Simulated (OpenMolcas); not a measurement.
# Tc²⁺ among point charges: CASSCF and CASPT2 levels and susceptibility

Aim: the splitting of the states of Tc²⁺ in the field of 4 point charges, its lowest levels with spin-orbit coupling and its magnetic susceptibility.

Program: OpenMolcas 26.06. Level of theory: state-averaged CASSCF and CASPT2, spin-orbit coupling by RASSI with atomic mean-field integrals. These are calculated values, not measurements, unless marked.

## (1) The system

| Quantity | Value |
| --- | --- |
| Species | Tc²⁺ (technetium, Z = 43, 41 electrons) |
| Basis | ANO-RCC-VTZP [7s6p4d2f1g], 68 functions |
| Scalar Hamiltonian | DKH2, point nucleus |
| Inactive shells | 1s 2s 2p 3s 3p 3d 4s 4p |
| Active space | 5 electrons in 5 orbitals (4d) |
| Some configurations of this space | 4d⁵ |
| Orbitals | optimised for each spin and parity, averaged over all roots |

The outer shells:

4d5
```
4d [↑ ][↑ ][↑ ][↑ ][↑ ]
```

The ion sits among 4 point charges of -1.5 e arranged as a tetrahedron (Td), 2.12 Å from the ion.

The work runs as a chain of OpenMolcas steps in one folder; each step below is one input file. Labels, J, g values, rates, χT and fits are worked out afterwards by a script from the matrices that RASSI stores.

## (2) One- and two-electron integrals

a.inp reads:

```
&GATEWAY
Coord
1

Tc 0.0 0.0 0.0
Basis=ANO-RCC-VTZP
Group=NoSym
NoMove
AngMom=0.0 0.0 0.0
AMFI
XField
4 Angstrom 0
1.223983 1.223983 1.223983 -1.500000
1.223983 -1.223983 -1.223983 -1.500000
-1.223983 1.223983 -1.223983 -1.500000
-1.223983 -1.223983 1.223983 -1.500000
&SEWARD
```

Command:

```bash
> OMP_NUM_THREADS=1 MOLCAS_MEM=1689 MOLCAS_PROJECT=a pymolcas a.inp > a.log
```

Log:

```text
Basis set label: TC.ANO-RCC...7S6P4D2F1G.

      Electronic valence basis set:
      ------------------
      Associated Effective Charge  43.000000 au
      Associated Actual Charge     43.000000 au
      Nuclear Model: Point charge

      Shell  nPrim  nBasis  Cartesian Spherical Contaminant
         s      21       7        X
         p      18       6        X
         d      13       4                 X
         f       6       2                 X
         g       4       1                 X
                  Relativistic Douglas-Kroll-Hess integrals:
                    - DKH order of Hamiltonian: 2
                    - DKH order of Properties : 0
                  Atomic mean-field integrals
```

## (3) Reference wave functions, sextets, 1 root

a.inp reads:

```
&RASSCF
FileOrb=start.orb
Symmetry=1
Spin=6
nActEl=5 0 0
Inactive=18
Ras2=5
CIRoot=1 1 1
SDav=1
CIMx=300
Iter=120 100
PrWF=0.3
OrbListing=Nothing
MaxOrb=0
>>> COPY $Project.JobIph JOB001
```

start.orb holds the contracted functions of the basis, ordered by shell, or the orbitals of the step before.

Log, shortened:

```text
[...]
      Number of active orbitals                  5
[...]
      Spin quantum number                      2.5
[...]
      Active orbitals                            5
[...]
      Number of CSFs                             1
      Number of root(s) required                 1
[...]
      Convergence after  9 iterations
[...]
      Natural orbitals and occupation numbers for root  1
      sym 1:   1.000000   1.000000   1.000000   1.000000   1.000000
::    RASSCF root number  1 Total energy:  -4284.77892120
```

## (4) CASSCF: quartets, 24 roots

a.inp reads:

```
&RASSCF
FileOrb=start.orb
Symmetry=1
Spin=4
nActEl=5 0 0
Inactive=18
Ras2=5
CIRoot=24 24 1
SDav=24
CIMx=300
Iter=120 100
PrWF=0.3
OrbListing=Nothing
MaxOrb=0
>>> COPY $Project.JobIph JOB002
```

Command:

```bash
> OMP_NUM_THREADS=1 MOLCAS_MEM=1689 MOLCAS_PROJECT=a pymolcas a.inp > a.log
```

Log, shortened:

```text
[...]
      Number of active orbitals                  5
[...]
      Spin quantum number                      1.5
[...]
      Active orbitals                            5
[...]
      Number of CSFs                            24
      Number of root(s) required                24
[...]
      Convergence after  8 iterations
[...]
      Natural orbitals and occupation numbers for root  1
      sym 1:   0.515075   0.761166   1.494021   1.235344   0.994394
      Natural orbitals and occupation numbers for root  2
      sym 1:   0.983439   0.383572   1.624555   0.904981   1.103453
      Natural orbitals and occupation numbers for root  3
      sym 1:   0.469186   0.810295   1.188921   0.991303   1.540294
::    RASSCF root number  1 Total energy:  -4284.67472276
::    RASSCF root number  2 Total energy:  -4284.67472276
::    RASSCF root number  3 Total energy:  -4284.67472276
[...]
::    RASSCF root number 21 Total energy:  -4284.59788642
::    RASSCF root number 22 Total energy:  -4284.59661478
::    RASSCF root number 23 Total energy:  -4284.59661478
::    RASSCF root number 24 Total energy:  -4284.59661478
```

## (5) CASSCF: doublets, 75 roots

a.inp reads:

```
&RASSCF
FileOrb=start.orb
Symmetry=1
Spin=2
nActEl=5 0 0
Inactive=18
Ras2=5
CIRoot=75 75 1
SDav=75
CIMx=300
Iter=120 100
PrWF=0.3
OrbListing=Nothing
MaxOrb=0
>>> COPY $Project.JobIph JOB003
```

Log, shortened:

```text
[...]
      Number of active orbitals                  5
[...]
      Spin quantum number                      0.5
[...]
      Active orbitals                            5
[...]
      Number of CSFs                            75
      Number of root(s) required                75
[...]
      Convergence after  8 iterations
[...]
      Natural orbitals and occupation numbers for root  1
      sym 1:   0.398566   0.391154   1.627838   0.986043   1.596399
      Natural orbitals and occupation numbers for root  2
      sym 1:   1.621944   0.400253   1.602868   0.388879   0.986056
      Natural orbitals and occupation numbers for root  3
      sym 1:   0.407277   0.421150   1.636539   0.962521   1.572514
::    RASSCF root number  1 Total energy:  -4284.62978775
::    RASSCF root number  2 Total energy:  -4284.62978775
::    RASSCF root number  3 Total energy:  -4284.62978775
[...]
::    RASSCF root number 27 Total energy:  -4284.58910753
::    RASSCF root number 28 Total energy:  -4284.58910753
::    RASSCF root number 29 Total energy:  -4284.58727411
::    RASSCF root number 30 Total energy:  -4284.58727411
```

## (6) RASSI: spin-orbit coupling between the states

a.inp reads:

```
&RASSI
NrOfJobIphs=3 1 24 75
1
1 2 3 4 5 6 7 8 9 10 11 12 13 14 15 16 17 18 19 20 21 22 23 24
1 2 3 4 5 6 7 8 9 10 11 12 13 14 15 16 17 18 19 20 21 22 23 24 25 26 27
28 29 30 31 32 33 34 35 36 37 38 39 40 41 42 43 44 45 46 47 48 49 50 51
52 53 54 55 56 57 58 59 60 61 62 63 64 65 66 67 68 69 70 71 72 73 74 75
IphNames
JOB001
JOB002
JOB003
EJob
SpinOrbit
DIPRint=1.0
SOCoupling=1000.0
Subsets=2
Property=9
'ANGMOM' 1 'ANGMOM' 2 'ANGMOM' 3 'MLTPL  1' 1 'MLTPL  1' 2 'MLTPL  1' 3
'AMFI' 1 'AMFI' 2 'AMFI' 3
SOProperty=3
'ANGMOM' 1 'ANGMOM' 2 'ANGMOM' 3
```

Command:

```bash
> OMP_NUM_THREADS=1 MOLCAS_MEM=1689 MOLCAS_PROJECT=a pymolcas a.inp > a.log
```

Log, shortened:

```text
SPIN-FREE ENERGIES:
  (Shifted by EMIN (a.u.) =      -4284.7789212015)
 SF State       Relative EMIN(au)   Rel lowest level(eV)    D:o, cm**(-1)      L_eff
     1             0.0000000000        0.0000000000              0.0000         0.0
     2             0.1041984411        2.8353840276          22868.9145         3.6
     3             0.1041984411        2.8353840276          22868.9145         3.6
     4             0.1041984411        2.8353840276          22868.9145         3.6
     5             0.1077495047        2.9320133891          23648.2828         3.9
     6             0.1077495047        2.9320133891          23648.2828         3.9
     7             0.1077495047        2.9320133891          23648.2828         3.9
     8             0.1079211644        2.9366844896          23685.9578         4.0
     9             0.1097391331        2.9861539360          24084.9558         3.9
    10             0.1097391331        2.9861539360          24084.9558         3.9
[...]
Eigenvalues of complex Hamiltonian:
   -----------------------------------
  (Shifted by EMIN (a.u.) =      -4284.7789212015)
 SO State       Relative EMIN(au)   Rel lowest level(eV)    D:o, cm**(-1)     J-value
     1            -0.0005877223        0.0000000000              0.0000         2.0
     2            -0.0005877223        0.0000000000              0.0000         2.0
     3            -0.0005876081        0.0000031077              0.0251         2.0
     4            -0.0005876081        0.0000031077              0.0251         2.1
     5            -0.0005876081        0.0000031077              0.0251         2.0
     6            -0.0005876081        0.0000031077              0.0251         1.8
     7             0.1030679298        2.8206139870          22749.7860         2.7
     8             0.1030679298        2.8206139870          22749.7860         2.5
     9             0.1030679298        2.8206139870          22749.7860         3.3
    10             0.1030679298        2.8206139870          22749.7860         3.0
    11             0.1033472459        2.8282145661          22811.0888         2.9
[...]
```

These steps: 25 s of run time, 1 thread, shared host.

States without spin-orbit coupling:

```
state  degeneracy  E (cm-1)  free-ion L (%)
  6A1           1         0         S (100)
  4T1           3     22869          G (83)
  4T2           3     23648          G (99)
  4A1           1     23686         G (100)
   4E           2     24085         G (100)
  4T1           3     28855          P (84)
  4T2           3     28952          D (97)
   4E           2     29502         D (100)
  2T2           3     32731          I (78)
  2A2           1     33229          I (87)
  2T1           3     33436          I (91)
  2T2           3     33896          I (95)
  2A1           1     34107         I (100)
   2E           2     34108          I (97)
  2T2           3     37060          D (58)
   2E           2     38441          D (82)
  2T1           3     39462          F (84)
  4A2           1     39532         F (100)
  4T1           3     39733          F (99)
  2A2           1     39937          F (87)
  4T2           3     40012          F (96)
  2T2           3     40326          F (40)
  2T1           3     41659          H (80)
   2E           2     42062          G (43)
```

With spin-orbit coupling:

```csv
E (cm-1),Degeneracy,Label,2S+1,g
0.0,6,,6,
22750,4,Γ8,4,
22811,2,Γ6,4,2.74 2.74 2.74
22834,2,Γ7,4,2.44 2.44 2.44
22875,4,Γ8,4,
23568,2,Γ6,4,2.97 2.97 2.97
23580,4,Γ8,4,
23672,4,Γ8,4,
23683,2,Γ7,4,1.15 1.15 1.15
23694,4,Γ8,4,
24071,2,Γ7,4,1.41 1.41 1.41
24095,2,Γ6,4,2.42 2.42 2.42
24098,4,Γ8,4,
27760,4,Γ8,4,
27797,2,Γ7,4,1.83 1.83 1.83
27994,4,Γ8,4,
28458,2,Γ6,4,1.70 1.70 1.70
28690,2,Γ7,4,3.71 3.71 3.71
29133,4,Γ8,4,
29429,2,Γ6,4,2.67 2.67 2.67
29733,2,Γ6,4,0.34 0.34 0.34
30096,4,Γ8,4,
30137,4,Γ8,4,
30286,2,Γ7,4,2.46 2.46 2.46
```

The table of states holds 24 of 43 computed; the rest, higher up, is left out. Principal g values are given for doublets only; a zero marks a field direction without first-order Zeeman splitting.

Powder χT (cm³ K/mol): 4.38 at 2 K, 4.38 at 5 K, 4.38 at 10 K, 4.38 at 20 K, 4.38 at 50 K, 4.38 at 100 K, 4.38 at 150 K, 4.38 at 200 K, 4.38 at 250 K, 4.38 at 300 K.

A ligand-field fit to the states below 45000 cm-1 gives 10Dq = -2400 cm-1, B = 783 cm-1 and C = 3166 cm-1 (C/B = 4.04), with a deviation of 108 cm-1.

[end of part 1 of 2]

Of two timed runs behind this, the shorter needed 25 s of wall time and the longer 26 s, on one thread (processor not recorded).
